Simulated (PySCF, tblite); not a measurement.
# C₅H₁₁FSeSi₂: geometry, infrared bands and NMR shifts

Aim: predict the infrared bands and NMR shifts of C₅H₁₁FSeSi₂ (`F/C(=C\[SiH3])[Se][SiH2]C1CC1`).

The runs use tblite 0.8.0 and PySCF 2.14.0, with density-fitted response routines of our own; the level of theory stands in each step. All values are computed, except where a source is named. Atoms are numbered from 0 throughout.

## 1. The starting structure

20 atoms, charge 0, multiplicity 1; geometry from: force field or distance geometry start.

Bonds of the start (Å): F0–C1 1.34, C1–C2 1.34, C2–Si3 1.85, C1–Se4 1.93, Se4–Si5 2.29, Si5–C6 1.84, C6–C7 1.52, C7–C8 1.50, C8–C6 1.50, C2–H9 1.09, Si3–H10 1.47, Si3–H11 1.47, Si3–H12 1.47, Si5–H13 1.49, Si5–H14 1.48, C6–H15 1.09, C7–H16 1.12, C7–H17 1.12, C8–H18 1.12, C8–H19 1.12.

## 2. Optimising the geometry with GFN2-xTB

What the job is given:

```
{"job": {"kind": "relax", "xc": "GFN2-xTB", "basis": "xTB"}, "charge": 0, "multiplicity": 1}
F      1.932500    -1.155100    -0.813200
C      1.799500    -0.518200     0.362500
C      2.899000     0.001400     0.927300
Si     4.501400    -0.157300     0.007600
Se     0.080000    -0.405100     1.237400
Si    -1.078300     1.128500    -0.008300
C     -2.482600     0.243200    -0.805900
C     -2.960400    -1.071400    -0.222800
C     -3.733800     0.185200     0.021900
H      2.814500     0.517000     1.884200
H      5.535900     0.235700     0.973900
H      4.479400     0.697500    -1.187700
H      4.610000    -1.582200    -0.339100
H     -0.210500     1.666900    -1.086800
H     -1.567600     2.254800     0.812000
H     -2.546500     0.331800    -1.889900
H     -3.357600    -1.774400    -1.002800
H     -2.344400    -1.525400     0.592900
H     -4.667600     0.414100    -0.558200
H     -3.708000     0.523600     1.092000
```

Started as:

```sh
OMP_NUM_THREADS=1 python probes_run.py task.json out
```

One launch serves the whole session: the jobs run in the order shown.

Log:

```text
step      E/eV     max force
  0    -751.79302    1.510
  1    -751.94435    1.014
  2    -752.02808    0.755
  3    -752.07280    0.527
  4    -752.10870    0.454
  5    -752.13547    0.512
  6    -752.16363    0.438
  7    -752.17832    0.284
  8    -752.19182    0.254
  9    -752.20395    0.307
 10    -752.21486    0.294
 11    -752.22227    0.197
 12    -752.22704    0.159
 13    -752.23106    0.173
 14    -752.23504    0.203
 15    -752.23839    0.137
 16    -752.24119    0.121
 17    -752.24390    0.129
 18    -752.24649    0.164
 19    -752.24852    0.139
 20    -752.25010    0.111
 21    -752.25166    0.099
 22    -752.25355    0.149
 23    -752.25587    0.207
 24    -752.25830    0.183
 25    -752.26029    0.097
 26    -752.26171    0.079
 27    -752.26287    0.083
 28    -752.26389    0.092
 29    -752.26477    0.080
 30    -752.26553    0.068
 31    -752.26628    0.071
 32    -752.26713    0.073
 33    -752.26814    0.105
 34    -752.26926    0.112
 35    -752.27030    0.087
 36    -752.27113    0.068
 37    -752.27180    0.066
 38    -752.27247    0.075
 39    -752.27323    0.082
 40    -752.27402    0.073
 41    -752.27483    0.071
 42    -752.27561    0.075
 43    -752.27630    0.066
 44    -752.27689    0.063
 45    -752.27743    0.058
 46    -752.27810    0.088
 47    -752.27908    0.099
 48    -752.28038    0.118
 49    -752.28163    0.101
 50    -752.28255    0.063
 51    -752.28328    0.056
 52    -752.28414    0.089
 53    -752.28536    0.119
 54    -752.28662    0.097
 55    -752.28739    0.062
 56    -752.28763    0.058
 57    -752.28789    0.061
 58    -752.28806    0.048
 59    -752.28859    0.035
 60    -752.28877    0.036
 61    -752.28898    0.039
 62    -752.28915    0.032
 63    -752.28941    0.031
 64    -752.28963    0.039
 65    -752.28981    0.030
 66    -752.28997    0.030
 67    -752.29018    0.033
 68    -752.29050    0.051
 69    -752.29095    0.068
 70    -752.29142    0.057
 71    -752.29182    0.050
 72    -752.29216    0.040
 73    -752.29249    0.041
 74    -752.29285    0.050
 75    -752.29325    0.042
 76    -752.29368    0.048
 77    -752.29411    0.051
 78    -752.29453    0.046
 79    -752.29488    0.035
 80    -752.29519    0.042
 81    -752.29550    0.046
 82    -752.29583    0.048
 83    -752.29610    0.035
 84    -752.29631    0.048
 85    -752.29652    0.067
 86    -752.29674    0.047
 87    -752.29714    0.031
 88    -752.29730    0.036
 89    -752.29760    0.045
 90    -752.29785    0.054
 91    -752.29820    0.048
 92    -752.29850    0.035
 93    -752.29878    0.039
 94    -752.29907    0.047
 95    -752.29944    0.052
 96    -752.29996    0.078
 97    -752.30062    0.070
 98    -752.30131    0.056
 99    -752.30178    0.070
100    -752.30248    0.078
101    -752.30314    0.063
102    -752.30361    0.041
103    -752.30382    0.040
104    -752.30397    0.040
105    -752.30417    0.038
106    -752.30454    0.045
107    -752.30497    0.051
108    -752.30514    0.075
109    -752.30539    0.030
110    -752.30552    0.025
111    -752.30574    0.029
112    -752.30605    0.039
113    -752.30634    0.035
114    -752.30655    0.030
115    -752.30669    0.027
116    -752.30685    0.029
117    -752.30705    0.043
118    -752.30727    0.032
119    -752.30750    0.038
120    -752.30771    0.033
121    -752.30797    0.042
122    -752.30818    0.042
123    -752.30835    0.028
124    -752.30846    0.028
125    -752.30855    0.021
126    -752.30864    0.035
127    -752.30878    0.027
128    -752.30895    0.037
129    -752.30915    0.032
130    -752.30934    0.033
131    -752.30960    0.033
132    -752.30978    0.080
133    -752.31015    0.057
134    -752.31062    0.040
135    -752.31108    0.043
136    -752.31154    0.063
137    -752.31208    0.120
138    -752.31257    0.108
139    -752.31395    0.183
140    -752.31555    0.121
141    -752.31728    0.234
142    -752.31993    0.129
143    -752.31191    0.556
144    -752.32504    0.145
145    -752.32799    0.113
146    -752.32666    0.349
147    -752.33407    0.121
148    -752.33687    0.099
149    -752.33220    0.420
150    -752.34282    0.086
151    -752.34525    0.087
152    -752.34204    0.438
153    -752.35059    0.075
154    -752.35213    0.067
155    -752.35406    0.155
156    -752.35512    0.064
157    -752.35625    0.060
158    -752.35797    0.114
159    -752.36009    0.095
160    -752.36139    0.089
161    -752.36221    0.077
162    -752.36290    0.069
163    -752.36361    0.066
164    -752.36436    0.072
165    -752.36520    0.056
166    -752.36578    0.057
167    -752.36618    0.070
168    -752.36658    0.045
169    -752.36709    0.042
170    -752.36779    0.052
171    -752.36829    0.045
172    -752.36873    0.042
173    -752.36909    0.040
174    -752.36942    0.040
175    -752.36981    0.050
176    -752.37024    0.060
177    -752.37061    0.051
178    -752.37086    0.037
179    -752.37105    0.029
180    -752.37123    0.031
181    -752.37141    0.028
182    -752.37156    0.024
183    -752.37173    0.034
184    -752.37197    0.046
185    -752.37228    0.049
186    -752.37264    0.052
187    -752.37306    0.055
188    -752.37354    0.060
189    -752.37410    0.073
190    -752.37471    0.074
191    -752.37527    0.052
192    -752.37575    0.051
193    -752.37620    0.047
194    -752.37672    0.044
195    -752.37739    0.062
196    -752.37820    0.065
197    -752.37915    0.076
198    -752.38024    0.080
199    -752.38143    0.083
200    -752.38300    0.086
201    -752.38471    0.093
202    -752.38699    0.128
203    -752.38884    0.166
204    -752.39170    0.138
205    -752.39391    0.100
206    -752.39546    0.081
207    -752.39608    0.138
208    -752.39698    0.062
209    -752.39758    0.037
210    -752.39802    0.036
211    -752.39845    0.050
212    -752.39877    0.045
213    -752.39914    0.041
214    -752.39948    0.037
215    -752.39978    0.038
216    -752.39998    0.041
217    -752.40022    0.041
218    -752.40041    0.034
219    -752.40065    0.029
220    -752.40078    0.029
221    -752.40101    0.034
222    -752.40123    0.033
223    -752.40152    0.034
224    -752.40176    0.032
225    -752.40194    0.028
226    -752.40206    0.028
227    -752.40218    0.034
228    -752.40229    0.026
229    -752.40246    0.028
230    -752.40259    0.025
231    -752.40278    0.024
232    -752.40297    0.027
233    -752.40316    0.029
234    -752.40335    0.034
235    -752.40354    0.034
236    -752.40372    0.043
237    -752.40390    0.028
238    -752.40406    0.028
239    -752.40421    0.025
240    -752.40436    0.031
241    -752.40461    0.032
242    -752.40484    0.029
243    -752.40512    0.030
244    -752.40540    0.031
245    -752.40573    0.038
246    -752.40609    0.046
247    -752.40640    0.053
248    -752.40685    0.035
249    -752.40731    0.041
250    -752.40802    0.056
251    -752.40858    0.076
252    -752.40920    0.059
253    -752.40977    0.055
254    -752.41025    0.054
255    -752.41086    0.051
256    -752.41166    0.065
257    -752.41230    0.062
258    -752.41282    0.072
259    -752.41325    0.063
260    -752.41350    0.069
261    -752.41393    0.039
262    -752.41419    0.035
263    -752.41471    0.049
264    -752.41509    0.050
265    -752.41543    0.033
266    -752.41560    0.031
267    -752.41572    0.030
268    -752.41584    0.032
269    -752.41595    0.025
270    -752.41602    0.030
271    -752.41608    0.024
272    -752.41612    0.022
273    -752.41616    0.017
274    -752.41620    0.012
275    -752.41624    0.012
276    -752.41628    0.014
277    -752.41631    0.013
278    -752.41634    0.010
279    -752.41636    0.011
280    -752.41637    0.008
```

Step by step: (not every step is listed)

| step | energy from step 0 (eV) | largest force (eV/Å) |
| --- | --- | --- |
| 0 | 0.0000 | 1.5103 |
| 1 | -0.1513 | 1.0141 |
| 2 | -0.2351 | 0.7546 |
| 3 | -0.2798 | 0.5267 |
| 4 | -0.3157 | 0.4540 |
| 5 | -0.3425 | 0.5124 |
| 6 | -0.3706 | 0.4384 |
| 7 | -0.3853 | 0.2838 |
| 8 | -0.3988 | 0.2544 |
| 34 | -0.4762 | 0.1121 |
| 60 | -0.4958 | 0.0362 |
| 86 | -0.5037 | 0.0473 |
| 112 | -0.5130 | 0.0392 |
| 138 | -0.5196 | 0.1078 |
| 164 | -0.5713 | 0.0723 |
| 190 | -0.5817 | 0.0742 |
| 216 | -0.6070 | 0.0411 |
| 242 | -0.6118 | 0.0286 |
| 268 | -0.6228 | 0.0322 |
| 275 | -0.6232 | 0.0123 |
| 276 | -0.6233 | 0.0143 |
| 277 | -0.6233 | 0.0135 |
| 278 | -0.6233 | 0.0105 |
| 279 | -0.6233 | 0.0112 |
| 280 | -0.6234 | 0.0084 |

Distances of close pairs at the start and the end, largest changes first:

| bond | before (Å) | after (Å) | change (Å) |
| --- | --- | --- | --- |
| C8–H18 | 1.123 | 1.080 | -0.043 |
| C7–H16 | 1.123 | 1.080 | -0.043 |
| C8–H19 | 1.123 | 1.082 | -0.041 |
| Si5–C6 | 1.842 | 1.880 | +0.038 |
| C7–H17 | 1.118 | 1.082 | -0.036 |
| C1–Se4 | 1.933 | 1.903 | -0.030 |
| C2–Si3 | 1.854 | 1.881 | +0.026 |
| Si5–H13 | 1.485 | 1.464 | -0.021 |

The next job starts from the end point, and lists it.

## 3. Infrared spectrum with GFN2-xTB

What the job is given:

```
{"job": {"kind": "ir", "xc": "GFN2-xTB", "basis": "xTB"}, "charge": 0, "multiplicity": 1}
F      1.863799     0.900150    -0.667176
C      1.813489    -0.067594     0.275481
C      2.908890    -0.536922     0.848940
Si     4.661889     0.033083     0.475790
Se     0.032190    -0.628940     0.639799
Si    -1.013131     0.767305    -0.875458
C     -2.850479     0.400969    -0.719888
C     -3.330278    -0.993924    -0.426929
C     -3.450011     0.062440     0.616734
H      2.762014    -1.309791     1.589834
H      5.231155     0.555865     1.720866
H      4.646500     1.063477    -0.558174
H      5.421349    -1.138083     0.029180
H     -0.500254     0.428719    -2.204104
H     -0.695001     2.143804    -0.492483
H     -3.478303     0.983354    -1.381906
H     -4.225331    -1.342076    -0.920555
H     -2.587719    -1.767064    -0.277692
H     -4.428439     0.452149     0.854401
H     -2.787478     0.003756     1.470305
```

Log:

```text
mode    cm-1     km/mol
  1      12.2      1.15
  2      29.9      0.39
  3      32.9      0.27
  4      55.7      0.63
  5      73.0      1.36
  6     105.3      0.35
  7     123.4      0.00
  8     161.3      2.09
  9     239.3      6.45
 10     241.2      0.16
 11     293.2     14.00
 12     311.7      3.68
 13     368.0     49.71
 14     446.4      0.17
 15     473.5     56.56
 16     513.7     41.92
 17     554.3     79.74
 18     573.7      4.57
 19     633.5    117.54
 20     694.2    164.87
 21     707.4    394.81
 22     754.9    134.59
 23     759.4     63.97
 24     779.0    158.34
 25     782.3    159.20
 26     795.2    583.58
 27     798.3     23.18
 28     807.5      6.69
 29     847.8     10.44
 30     957.5      0.31
 31     969.0    198.57
 32    1002.4     31.59
 33    1021.4     32.20
 34    1069.5      1.72
 35    1072.9      0.10
 36    1103.2      0.03
 37    1153.8      0.20
 38    1207.2     78.64
 39    1237.5      6.05
 40    1342.8     20.09
 41    1441.9      1.42
 42    1484.0      0.24
 43    1634.9    406.09
 44    2246.9    240.32
 45    2251.2    225.84
 46    2252.2    474.37
 47    2254.0    168.06
 48    2301.5    240.31
 49    3044.5     18.82
 50    3053.4     15.32
 51    3060.0     38.53
 52    3067.7      7.64
 53    3084.8     20.07
 54    3097.0     91.13
```

The strongest bands and the atoms that carry them (share of the mass-weighted mode):

| cm⁻¹ | km/mol | atoms |
| --- | --- | --- |
| 707 | 394.8 | Si5 21 %, H13 21 %, H14 21 %, C6 12 % |
| 795 | 583.6 | Si3 23 %, H12 20 %, H10 20 %, H11 16 % |
| 969 | 198.6 | C1 41 %, F0 32 %, H9 22 % |
| 1635 | 406.1 | C1 51 %, C2 47 % |
| 2247 | 240.3 | H12 54 %, H10 37 % |
| 2251 | 225.8 | H10 52 %, H12 41 % |
| 2252 | 474.4 | H13 68 %, H14 20 % |
| 2302 | 240.3 | H11 97 % |

## 4. Nuclear shieldings: PBE0/pcSseg-1

Same as in step 3 but for these lines:

```diff
@@ -1,2 +1,2 @@
-{"job": {"kind": "ir", "xc": "GFN2-xTB", "basis": "xTB"}, "charge": 0, "multiplicity": 1}
+{"job": {"kind": "nmr", "xc": "PBE0", "basis": "pcSseg-1"}, "charge": 0, "multiplicity": 1}
 F      1.863799     0.900150    -0.667176
```

With the program's defaults for keys left out, this is: GIAO PBE0/pcSseg-1 NMR shielding, non-relativistic, gas phase.

Log:

```text
coarse grid: 78552 points
cycle   1  E = -3276.2391855422  dE =  1.382e-02  |g| = 8.728e-01  |ddm| = 4.213e+00
cycle   2  E = -3276.1616943662  dE =  7.749e-02  |g| = 9.233e-01  |ddm| = 9.830e-01
cycle   3  E = -3276.3075432461  dE = -1.458e-01  |g| = 2.538e-01  |ddm| = 7.882e-01
cycle   4  E = -3276.3222338881  dE = -1.469e-02  |g| = 7.847e-02  |ddm| = 2.616e-01
cycle   5  E = -3276.3235351287  dE = -1.301e-03  |g| = 1.893e-02  |ddm| = 7.596e-02
cycle   6  E = -3276.3235947973  dE = -5.967e-05  |g| = 4.849e-03  |ddm| = 1.887e-02
cycle   7  E = -3276.3235992485  dE = -4.451e-06  |g| = 1.590e-03  |ddm| = 5.688e-03
final grid: 163664 points
cycle   8  E = -3276.3235501932  dE =  5.674e-07  |g| = 2.287e-03  |ddm| = 3.824e-03
cycle   9  E = -3276.3235486700  dE =  1.523e-06  |g| = 3.496e-03  |ddm| = 5.050e-03
cycle  10  E = -3276.3235514298  dE = -2.760e-06  |g| = 2.694e-04  |ddm| = 3.004e-03
cycle  11  E = -3276.3235514437  dE = -1.383e-08  |g| = 3.640e-05  |ddm| = 2.213e-04
cycle  12  E = -3276.3235514439  dE = -2.101e-10  |g| = 1.034e-05  |ddm| = 3.656e-05
converged SCF energy = -3276.3235514439

GIAO shielding tensors (ppm)
atom      isotropic    diamagn.    paramagn.     s11        s22        s33       span
  0 F      211.692     478.910    -267.217    108.284    255.416    271.378    163.094
  1 C        7.740     253.651    -245.912    -99.325     50.396     72.148    171.473
  2 C       84.538     261.061    -176.522    -26.605    124.079    156.141    182.746
  3 Si     438.035     878.323    -440.287    421.864    429.495    462.748     40.884
  4 Se    1773.590    3004.778   -1231.188   1240.740   1424.566   2655.464   1414.724
  5 Si     369.036     880.769    -511.734    332.529    370.171    404.406     71.877
  6 C      192.585     255.991     -63.406    161.982    183.375    232.398     70.417
  7 C      182.289     254.223     -71.935    153.983    175.368    217.515     63.532
  8 C      182.348     254.327     -71.979    154.140    175.414    217.490     63.350
  9 H       26.712      33.348      -6.636     23.204     24.442     32.491      9.287
 10 H       27.595      26.792       0.802     23.924     25.643     33.218      9.294
 11 H       27.205      27.639      -0.434     23.227     27.532     30.855      7.627
 12 H       27.603      26.802       0.800     23.944     25.649     33.214      9.270
 13 H       26.300      30.454      -4.154     21.807     25.385     31.707      9.900
 14 H       26.305      30.443      -4.138     21.806     25.395     31.714      9.909
 15 H       31.847      29.952       1.895     24.222     27.472     43.847     19.626
 16 H       31.009      29.403       1.605     24.682     26.166     42.178     17.496
 17 H       31.398      32.735      -1.337     23.207     31.370     39.616     16.409
 18 H       31.010      29.415       1.596     24.691     26.162     42.178     17.488
 19 H       31.406      32.748      -1.342     23.230     31.379     39.610     16.380
```

It took 2.4 min on 1 thread of Arm Neoverse N1, shared host; peak memory 1.1 GiB.

The references, computed at this level on geometries of the same kind, shield at (ppm): 1H TMS 31.72, 13C TMS 186.9, 29Si TMS 349.2, 19F CFCl3 170.9, 77Se Me2Se 1758. Their shielding less the atom's gives the shift. The references are single molecules in the gas phase, so shifts against H2O, NH3, PH3, H3PO4 or CFCl3 are not on the usual liquid scales and can be off by tens of ppm. Atoms listed in one row are averaged.

| atoms | environment | σ (ppm) | δ (ppm) |
| --- | --- | --- | --- |
| C1 | fully substituted alkene carbon | 7.7 | 179.2 |
| C2 | alkene CH | 84.5 | 102.4 |
| C7, C8 | three-membered-ring carbon | 182.3 | 4.6 |
| C6 | three-membered-ring carbon | 192.6 | -5.7 |
| H13, H14 | hydrogen on a silicon bonded to C, Se | 26.30 | 5.41 |
| H9 | hydrogen on an alkene CH | 26.71 | 5.00 |
| H10, H11, H12 | hydrogen on a silicon bonded to C | 27.47 | 4.25 |
| H16, H18 | hydrogen on a three-membered-ring carbon | 31.01 | 0.71 |
| H17, H19 | hydrogen on a three-membered-ring carbon | 31.40 | 0.32 |
| H15 | hydrogen on a three-membered-ring carbon | 31.85 | -0.13 |
| F0 | vinylic fluorine | 211.7 | -40.7 |
| Si5 | silicon bonded to C, Se, 2 H | 369.0 | -19.9 |
| Si3 | silicon bonded to C, 3 H | 438.0 | -88.9 |
| Se4 | selenium bonded to C, Si | 1774 | -15 |

Charges from the same density, by scheme (e):

| atoms | Mulliken | IAO | Hirshfeld | ESP fit |
| --- | --- | --- | --- | --- |
| F0 | -0.27 | -0.26 | -0.05 | -0.09 |
| C1 | 0.19 | 0.17 | 0.06 | 0.18 |
| C2 | -0.44 | -0.52 | -0.19 | -0.48 |
| Si3 | 0.56 | 0.62 | 0.31 | 0.45 |
| Se4 | -0.33 | -0.06 | -0.02 | -0.18 |
| Si5 | 0.75 | 0.67 | 0.30 | 0.16 |
| C6 | -0.55 | -0.42 | -0.13 | -0.25 |
| C7, C8 | -0.21 | -0.28 | -0.09 | -0.24 |

Mayer bond orders: F0–C1 0.92, C1–C2 1.77, C2–Si3 0.86, C1–Se4 1.04, Se4–Si5 0.84, Si5–C6 0.88, C6–C7 0.95, C7–C8 0.97, C8–C6 0.95.

Ring of atoms C6, C7, C8: NICS(0) -45.4, NICS(1) -9.0, NICS(1)zz -27.9 ppm (means of both faces).

The two faces differ (NICS(1)zz -24.9 and -30.9 ppm).

In rings of three or four atoms NICS is ruled by the nearby σ bonds, so it says little on aromaticity.

The fields below are evaluated on a grid from the run's orbitals.

Frontier orbitals at PBE0/pcSseg-1, with the share of their density that lies nearest to each atom:

| orbital | energy (eV) | lies on |
| --- | --- | --- |
| HOMO | -6.53 | Se4 54 %; C2 21 %; C1 7 % |
| LUMO | -0.31 | Se4 34 %; Si5 13 %; C1 13 % |

ELF in a plane through or near 10 of the atoms.

Values, 10 rows by 14 columns:
```
0.00 0.00 0.00 0.00 0.00 0.00 0.00 0.00 0.00 0.00 0.00 0.00 0.00 0.00
0.00 0.00 0.00 0.00 0.00 0.00 0.00 0.01 0.00 0.00 0.00 0.00 0.00 0.00
0.00 0.00 0.00 0.00 0.98 0.27 0.39 0.65 0.03 0.01 0.04 0.00 0.00 0.00
0.00 0.00 0.09 0.06 0.98 0.36 0.67 0.67 0.09 0.08 0.50 0.02 0.00 0.00
0.00 0.03 0.45 0.09 0.22 0.64 0.44 0.45 0.12 0.23 0.80 0.02 0.00 0.00
0.00 0.03 0.18 0.74 0.42 0.24 0.40 0.88 0.36 0.35 0.29 0.00 0.00 0.00
0.00 0.00 0.70 1.00 0.03 0.57 0.54 0.10 0.57 0.70 0.99 0.02 0.00 0.00
0.00 0.00 0.83 1.00 0.01 0.52 0.13 0.36 0.23 0.12 0.99 0.01 0.00 0.00
0.00 0.00 0.02 0.32 0.00 0.00 0.00 0.06 0.06 0.00 0.04 0.00 0.00 0.00
0.00 0.00 0.00 0.00 0.00 0.00 0.00 0.00 0.00 0.00 0.00 0.00 0.00 0.00
```
The map spans 16.0 Å across and 8.9 Å up, centred on the molecule. Atoms in the plane (x, y in Å): F0 (-1.8, -1.2), C1 (-1.8, 0.1), C2 (-3.0, 0.8), Si3 (-4.7, 0.0), Se4 (-0.1, 0.9), Si5 (1.1, -1.1), C6 (2.9, -0.6), H9 (-2.9, 1.9), H11 (-4.6, -1.4), H15 (3.6, -1.4).

On the surface of density 0.002 e/bohr³ the electrostatic potential runs from -0.65 V near Se4 to 1.05 V near H15.

## 5. What came out

```
                                                               quantity                                    value
                              strongest single infrared mode (GFN2-xTB)                     795 cm⁻¹, 584 km/mol
                                           zero-point energy (GFN2-xTB)                            84.9 kcal/mol
13C shifts against TMS (PBE0/pcSseg-1, means over atoms taken as alike)              179.2, 102.4, 4.6, -5.7 ppm
 1H shifts against TMS (PBE0/pcSseg-1, means over atoms taken as alike)  5.41, 5.00, 4.25, 0.71, 0.32, -0.13 ppm
                               19F shifts against CFCl3 (PBE0/pcSseg-1)                                -40.7 ppm
                                29Si shifts against TMS (PBE0/pcSseg-1)                         -19.9, -88.9 ppm
                              77Se shifts against Me2Se (PBE0/pcSseg-1)                                  -15 ppm
                                  surface potential, least and greatest                       -0.65 V and 1.05 V
```

What this shows: The optimisation took 280 steps and gained 0.623 eV; among the close pairs (by a distance rule), C8–H18 changed most, from 1.123 to 1.080 Å. No mode is imaginary among the 54: a minimum at this level. Unscaled tight-binding wavenumbers are off by several per cent, some by more. Its intensities can rank the bands wrongly. At PBE0/pcSseg-1: Shielding is most anisotropic at Se4 (span 1415 ppm, paramagnetic term -1231 ppm). At PBE0/pcSseg-1, counted by nearest atom on the grid, the HOMO lies on Se4 54 %; C2 21 %, the LUMO on Se4 34 %; Si5 13 %. Spin-orbit coupling is left out, which matters for shieldings and couplings at and beside the heavy atoms.
